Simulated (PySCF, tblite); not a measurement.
# C4H14Ge2Si: geometry, infrared bands and NMR shifts

Aim: predict the infrared bands and NMR shifts of C4H14Ge2Si (`C[C@@]1([SiH3])[CH2][GeH2][C@@H]1[GeH3]`).

Computed with tblite 0.8.0 and PySCF 2.14.0, with density-fitted response routines of our own, on a single molecule in the gas phase. Atoms are numbered from 0 throughout.

## (1) Starting geometry

21 atoms, charge 0, multiplicity 1; geometry from: force field or distance geometry start.

Bonds of the start (Å): C0–C1 1.49, C1–Si2 1.84, C1–C3 1.50, C3–Ge4 1.93, Ge4–C5 1.93, C5–Ge6 1.95, C5–C1 1.50, C0–H7 1.12, C0–H8 1.11, C0–H9 1.11, Si2–H10 1.45, Si2–H11 1.49, Si2–H12 1.50, C3–H13 1.11, C3–H14 1.11, Ge4–H15 1.53, Ge4–H16 1.53, C5–H17 1.11, Ge6–H18 1.55, Ge6–H19 1.55, Ge6–H20 1.55.

## (2) Relaxing the molecule with GFN2-xTB

The job: settings as JSON, then the geometry in Å.

```
{"job": {"kind": "relax", "xc": "GFN2-xTB", "basis": "xTB"}, "charge": 0, "multiplicity": 1}
C     -1.883600    -0.811700     0.075100
C     -0.596200    -0.064500     0.203000
Si    -0.862900     1.705300     0.645700
C      0.348900    -0.834700     1.082300
Ge     0.858100    -1.947400    -0.412900
C      0.353800    -0.162200    -0.956000
Ge     1.788400     1.149000    -0.783800
H     -2.253300    -1.065900     1.104400
H     -2.608700    -0.124700    -0.407600
H     -1.797200    -1.742100    -0.525000
H      0.313400     2.368300     1.176100
H     -1.314500     2.379900    -0.599100
H     -2.027200     1.822000     1.577100
H      1.199700    -0.233500     1.465600
H     -0.101500    -1.468500     1.873200
H      2.352500    -2.285500    -0.439100
H     -0.116300    -3.056800    -0.808500
H     -0.232500    -0.090800    -1.897700
H      1.213000     2.570700    -1.007300
H      2.808800     0.882900    -1.925500
H      2.548400     1.027200     0.559600
```

Command:

```console
OMP_NUM_THREADS=1 python probes_run.py task.json out
```

One launch serves the whole session: the jobs run in the order shown.

Log:

```text
step      E/eV     max force
  0    -576.48009    3.250
  1    -576.85309    1.328
  2    -577.03884    1.271
  3    -577.18146    0.736
  4    -577.27731    0.654
  5    -577.33931    0.604
  6    -577.38509    0.488
  7    -577.42047    0.431
  8    -577.44790    0.447
  9    -577.47026    0.319
 10    -577.48745    0.321
 11    -577.50302    0.315
 12    -577.51921    0.269
 13    -577.53307    0.259
 14    -577.54290    0.191
 15    -577.55003    0.187
 16    -577.55696    0.168
 17    -577.56630    0.214
 18    -577.57803    0.292
 19    -577.58928    0.288
 20    -577.59790    0.210
 21    -577.60581    0.193
 22    -577.61571    0.249
 23    -577.62767    0.285
 24    -577.63939    0.330
 25    -577.64814    0.238
 26    -577.65362    0.154
 27    -577.65760    0.165
 28    -577.66117    0.181
 29    -577.66394    0.136
 30    -577.66584    0.103
 31    -577.66735    0.096
 32    -577.66896    0.134
 33    -577.67099    0.175
 34    -577.67343    0.174
 35    -577.67583    0.121
 36    -577.67794    0.114
 37    -577.67987    0.119
 38    -577.68181    0.094
 39    -577.68357    0.100
 40    -577.68483    0.088
 41    -577.68579    0.074
 42    -577.68684    0.085
 43    -577.68812    0.107
 44    -577.68945    0.089
 45    -577.69058    0.064
 46    -577.69147    0.071
 47    -577.69225    0.065
 48    -577.69303    0.073
 49    -577.69373    0.058
 50    -577.69430    0.056
 51    -577.69481    0.047
 52    -577.69542    0.060
 53    -577.69621    0.067
 54    -577.69703    0.068
 55    -577.69764    0.048
 56    -577.69802    0.047
 57    -577.69834    0.047
 58    -577.69877    0.069
 59    -577.69929    0.076
 60    -577.69973    0.052
 61    -577.69999    0.027
 62    -577.70014    0.026
 63    -577.70029    0.029
 64    -577.70049    0.035
 65    -577.70071    0.035
 66    -577.70090    0.037
 67    -577.70105    0.030
 68    -577.70120    0.027
 69    -577.70139    0.032
 70    -577.70159    0.029
 71    -577.70177    0.032
 72    -577.70190    0.028
 73    -577.70200    0.022
 74    -577.70209    0.022
 75    -577.70214    0.013
 76    -577.70218    0.012
 77    -577.70221    0.011
 78    -577.70224    0.017
 79    -577.70229    0.019
 80    -577.70233    0.015
 81    -577.70237    0.017
 82    -577.70241    0.015
 83    -577.70246    0.019
 84    -577.70251    0.019
 85    -577.70254    0.013
 86    -577.70257    0.010
 87    -577.70260    0.012
 88    -577.70263    0.015
 89    -577.70266    0.013
 90    -577.70269    0.012
 91    -577.70271    0.009
```

Step by step: (not every step is listed)

```tsv
step	energy from step 0 (eV)	largest force (eV/Å)
0	0.0000	3.2502
1	-0.3730	1.3285
2	-0.5588	1.2709
3	-0.7014	0.7360
4	-0.7972	0.6539
5	-0.8592	0.6044
6	-0.9050	0.4880
7	-0.9404	0.4311
8	-0.9678	0.4468
15	-1.0699	0.1870
22	-1.1356	0.2493
29	-1.1839	0.1360
36	-1.1979	0.1138
43	-1.2080	0.1068
50	-1.2142	0.0556
57	-1.2183	0.0471
64	-1.2204	0.0353
71	-1.2217	0.0320
78	-1.2221	0.0169
85	-1.2224	0.0131
86	-1.2225	0.0104
87	-1.2225	0.0117
88	-1.2225	0.0145
89	-1.2226	0.0134
90	-1.2226	0.0124
91	-1.2226	0.0094
```

Close pairs (by a distance rule), those that changed most:

```tsv
bond	before (Å)	after (Å)	change (Å)
Ge4–C5	1.933	1.999	+0.066
C1–Si2	1.844	1.910	+0.066
C3–Ge4	1.932	1.986	+0.054
Ge6–H19	1.554	1.502	-0.052
Ge6–H20	1.548	1.497	-0.051
Ge6–H18	1.550	1.501	-0.049
C1–C5	1.502	1.549	+0.048
C1–C3	1.503	1.545	+0.042
```

The end geometry stands in the next job.

## (3) Infrared spectrum with GFN2-xTB

The job: settings as JSON, then the geometry in Å.

```
{"job": {"kind": "ir", "xc": "GFN2-xTB", "basis": "xTB"}, "charge": 0, "multiplicity": 1}
C     -1.935646    -0.673648    -0.102278
C     -0.590814    -0.047595     0.259918
Si    -0.877782     1.714859     0.937374
C      0.131564    -0.975771     1.261896
Ge     1.046131    -1.895878    -0.242167
C      0.342067    -0.172519    -0.970913
Ge     1.792957     1.136918    -1.159207
H     -2.592394    -0.716809     0.765389
H     -2.436336    -0.097788    -0.879633
H     -1.789389    -1.692585    -0.471899
H      0.387065     2.268212     1.430727
H     -1.434780     2.549560    -0.130746
H     -1.830916     1.606181     2.045493
H      0.853688    -0.428745     1.869976
H     -0.541151    -1.505818     1.933479
H      2.542811    -2.131348    -0.170315
H      0.465037    -3.200223    -0.764498
H     -0.212405    -0.200726    -1.911645
H      1.316385     2.532423    -1.440558
H      2.677253     0.743612    -2.307440
H      2.677734     1.204630     0.046575
```

Log:

```text
mode    cm-1     km/mol
  1      69.0      0.03
  2     110.3      0.10
  3     123.8      0.01
  4     158.0      0.19
  5     166.0      0.08
  6     209.1      0.25
  7     229.4      1.34
  8     268.2      0.14
  9     298.7      1.97
 10     329.9      5.06
 11     365.4      7.03
 12     388.3     13.97
 13     447.9     11.47
 14     456.4      9.73
 15     494.1     29.72
 16     539.6     25.68
 17     549.2    117.90
 18     557.6    181.34
 19     576.8     75.06
 20     629.3    107.84
 21     677.2     30.60
 22     753.4     66.91
 23     766.2     27.53
 24     769.6    373.63
 25     785.3    354.70
 26     795.9    500.06
 27     799.4    136.21
 28     842.1    160.86
 29     862.6    104.10
 30     869.3    123.55
 31     929.7     21.14
 32     966.1      2.44
 33     993.5     31.59
 34    1003.7      3.02
 35    1110.4     10.89
 36    1115.7      9.63
 37    1164.2      0.19
 38    1197.1      0.22
 39    1228.6      5.70
 40    1412.7      4.54
 41    1450.6      2.29
 42    1494.8      1.18
 43    1504.4      1.63
 44    1811.3    420.19
 45    1904.6    491.95
 46    1936.6    215.87
 47    2021.4    522.82
 48    2041.0    428.78
 49    2232.6    220.30
 50    2241.6    340.62
 51    2247.9    374.97
 52    2915.9     44.88
 53    2948.4     34.34
 54    2955.6     55.60
 55    2985.4     26.52
 56    3006.6     48.70
 57    3013.5     31.94
```

The strongest bands and the atoms that carry them (share of the mass-weighted mode):

```tsv
cm⁻¹	km/mol	atoms
770	373.6	H11 31 %, H12 29 %
785	354.7	H10 27 %, H12 26 %, H19 12 %, H11 10 %
796	500.1	H12 24 %, H10 23 %
1811	420.2	H16 63 %, H15 35 %
1905	491.9	H15 63 %, H16 35 %
2021	522.8	H19 51 %, H18 46 %
2041	428.8	H20 77 %, H19 12 %
2248	375.0	H12 90 %
```

## (4) Shielding tensors: PBE0/pcSseg-1

Same as in step 3 but for these lines:

```diff
@@ -1,2 +1,2 @@
-{"job": {"kind": "ir", "xc": "GFN2-xTB", "basis": "xTB"}, "charge": 0, "multiplicity": 1}
+{"job": {"kind": "nmr", "xc": "PBE0", "basis": "pcSseg-1"}, "charge": 0, "multiplicity": 1}
 C     -1.935646    -0.673648    -0.102278
```

Method: GIAO PBE0/pcSseg-1 NMR shielding, non-relativistic, gas phase.

Log:

```text
coarse grid: 76576 points
cycle   1  E = -4602.8638698704  dE = -8.162e-01  |g| = 1.243e+00  |ddm| = 4.295e+00
cycle   2  E = -4602.7641158196  dE =  9.975e-02  |g| = 1.332e+00  |ddm| = 1.446e+00
cycle   3  E = -4602.9708269909  dE = -2.067e-01  |g| = 2.204e-01  |ddm| = 1.108e+00
cycle   4  E = -4602.9820360040  dE = -1.121e-02  |g| = 8.815e-02  |ddm| = 3.194e-01
cycle   5  E = -4602.9837451518  dE = -1.709e-03  |g| = 9.099e-03  |ddm| = 9.827e-02
cycle   6  E = -4602.9837632341  dE = -1.808e-05  |g| = 3.694e-03  |ddm| = 1.558e-02
cycle   7  E = -4602.9837664425  dE = -3.208e-06  |g| = 9.975e-04  |ddm| = 4.573e-03
final grid: 158048 points
cycle   8  E = -4602.9836964721  dE = -4.757e-08  |g| = 1.354e-03  |ddm| = 4.994e-03
cycle   9  E = -4602.9836960033  dE =  4.688e-07  |g| = 1.965e-03  |ddm| = 3.344e-03
cycle  10  E = -4602.9836969150  dE = -9.117e-07  |g| = 1.227e-04  |ddm| = 2.005e-03
cycle  11  E = -4602.9836969189  dE = -3.935e-09  |g| = 3.540e-05  |ddm| = 1.888e-04
cycle  12  E = -4602.9836969192  dE = -2.583e-10  |g| = 8.247e-06  |ddm| = 4.504e-05
converged SCF energy = -4602.9836969192

GIAO shielding tensors (ppm)
atom      isotropic    diamagn.    paramagn.     s11        s22        s33       span
  0 C      152.037     247.948     -95.911    127.167    148.466    180.477     53.310
  1 C      156.355     248.789     -92.434    133.330    162.746    172.989     39.659
  2 Si     408.716     881.249    -472.534    367.587    394.449    464.111     96.525
  3 C      158.370     250.143     -91.773    131.239    149.026    194.844     63.605
  4 Ge    1416.083    2757.730   -1341.647   1328.922   1350.834   1568.492    239.570
  5 C      161.392     251.164     -89.772    132.678    148.751    202.746     70.069
  6 Ge    1571.132    2755.602   -1184.470   1491.340   1539.992   1682.063    190.723
  7 H       30.341      31.164      -0.823     25.971     27.610     37.443     11.472
  8 H       30.286      31.278      -0.992     26.331     27.917     36.609     10.277
  9 H       29.627      31.931      -2.304     25.223     29.882     33.776      8.552
 10 H       27.613      30.235      -2.622     23.420     27.992     31.428      8.008
 11 H       27.824      30.286      -2.462     24.770     25.434     33.267      8.497
 12 H       28.088      30.093      -2.005     24.422     26.019     33.822      9.400
 13 H       29.303      31.725      -2.422     26.361     27.350     34.199      7.837
 14 H       30.322      32.102      -1.780     26.118     27.146     37.703     11.585
 15 H       26.804      29.859      -3.055     20.207     22.599     37.606     17.399
 16 H       26.112      30.129      -4.017     19.497     21.708     37.131     17.634
 17 H       30.215      33.318      -3.103     25.131     29.796     35.719     10.588
 18 H       27.722      29.542      -1.820     20.423     23.225     39.518     19.095
 19 H       28.232      29.353      -1.120     21.040     23.001     40.656     19.616
 20 H       27.748      30.104      -2.356     21.513     23.770     37.963     16.450
```

It took 90 s on 1 thread of Arm Neoverse V1, shared host; peak memory 1.1 GiB.

The references, computed at this level on geometries of the same kind, shield at (ppm): 1H TMS 31.72, 13C TMS 186.9, 29Si TMS 349.2, 73Ge GeMe4 1331. Their shielding less the atom's gives the shift. The references are single molecules in the gas phase. Atoms listed in one row are averaged.

```tsv
atoms	environment	σ (ppm)	δ (ppm)
C0	methyl carbon	152.0	34.9
C1	fully substituted sp3 carbon bonded to Si	156.4	30.6
C3	sp3 CH2 bonded to Ge	158.4	28.6
C5	sp3 CH bonded to 2 Ge	161.4	25.5
H16	hydrogen on a germanium bonded to 2 C, in a 4-membered ring	26.11	5.61
H15	hydrogen on a germanium bonded to 2 C, in a 4-membered ring	26.80	4.91
H10, H11, H12	hydrogen on a silicon bonded to C	27.84	3.88
H18, H19, H20	hydrogen on a germanium bonded to C	27.90	3.82
H13	hydrogen on an sp3 CH2 bonded to Ge	29.30	2.41
H7, H8, H9	hydrogen on a methyl carbon	30.08	1.63
H17	hydrogen on an sp3 CH bonded to 2 Ge	30.22	1.50
H14	hydrogen on an sp3 CH2 bonded to Ge	30.32	1.39
Si2	silicon bonded to C, 3 H	408.7	-59.6
Ge4	germanium bonded to 2 C, 2 H, in a 4-membered ring	1416	-85
Ge6	germanium bonded to C, 3 H	1571	-240
```

The run also stored atomic charges by several schemes (e):

```tsv
atoms	Mulliken	IAO	Hirshfeld	ESP fit
C0	-0.13	-0.41	-0.12	-0.57
C1	-0.67	-0.20	-0.07	0.31
Si2	0.52	0.57	0.29	0.28
C3	-0.30	-0.49	-0.15	-0.46
Ge4	0.39	0.58	0.33	0.37
C5	-0.63	-0.56	-0.18	-0.41
Ge6	0.25	0.45	0.28	0.21
```

Mayer bond orders: C0–C1 1.01, C1–Si2 0.85, C1–C3 0.95, C3–Ge4 0.94, Ge4–C5 0.89, C5–Ge6 0.88, C5–C1 0.89.

Ring of atoms C1, C3, Ge4, C5: NICS(0) -0.8, NICS(1) -0.4, NICS(1)zz 5.2 ppm (means of both faces).

The fields below are evaluated on a grid from the run's orbitals.

Frontier orbitals at PBE0/pcSseg-1, with the share of their density that lies nearest to each atom:

```tsv
orbital	energy (eV)	lies on
HOMO	-7.26	C1, C5 about 19 % each; Si2 12 %; Ge4 9 %
LUMO	0.09	Ge4 21 %; H15, H16 about 14 % each; C5 10 %
```

ELF in a plane through or near 6 of the atoms.

Ten even steps from '0' (0.00) to '9' (1.00):
```
0000000000000000000000000000
0000000000000000000000000000
0000000000000000000000000000
0000000001576300000000000000
0000000016999920069970000000
0000000018999930499993000000
0000000005999810699992000000
0000000000233100353233220000
0000000000012113523329995000
0000014544443556861169998000
0000059973374546263379995000
0000027765661267752005630000
0000000169990046652000000000
0000000179960133321000000000
0000000000002999720000000000
0000000000008999940000000000
0000000000008999930000000000
0000000000000466200000000000
0000000000000000000000000000
0000000000000000000000000000
```
The map spans 12.1 Å across and 11.8 Å up, centred on the molecule. Atoms in the plane (x, y in Å): C0 (-1.8, -0.5), C5 (0.7, -0.3), H9 (-1.6, -1.6), H11 (-0.9, 2.7), H18 (2.1, 2.3), H19 (3.5, 0.3).

On the surface of density 0.002 e/bohr³ the electrostatic potential runs from -0.10 to 0.92 V.

## (5) Outcome

| quantity | value |
| --- | --- |
| strongest single infrared mode (GFN2-xTB) | 2021 cm⁻¹, 523 km/mol |
| zero-point energy (GFN2-xTB) | 92.5 kcal/mol |
| 13C shifts against TMS (PBE0/pcSseg-1) | 34.9, 30.6, 28.6, 25.5 ppm |
| 1H shifts against TMS (PBE0/pcSseg-1, means over atoms taken as alike) | 5.61, 4.91, 3.88, 3.82, 2.41, 1.63, 1.50, 1.39 ppm |
| 29Si shifts against TMS (PBE0/pcSseg-1) | -59.6 ppm |
| 73Ge shifts against GeMe4 (PBE0/pcSseg-1) | -85, -240 ppm |
| surface potential, least and greatest | -0.10 V and 0.92 V |

The optimisation took 91 steps and gained 1.223 eV; among the close pairs (by a distance rule), Ge4–C5 changed most, from 1.933 to 1.999 Å. No mode is imaginary among the 57: a minimum at this level. The strongest single mode, at 2021 cm⁻¹, moves mainly H19 and H18. GFN2-xTB is a fitted tight-binding method: band positions and strengths are rough. Its intensities can rank the bands wrongly. At PBE0/pcSseg-1: The largest span, 240 ppm, is at Ge4, where the paramagnetic term is -1342 ppm. Spin-orbit coupling is left out, which matters for shieldings and couplings at and beside the heavy atoms.
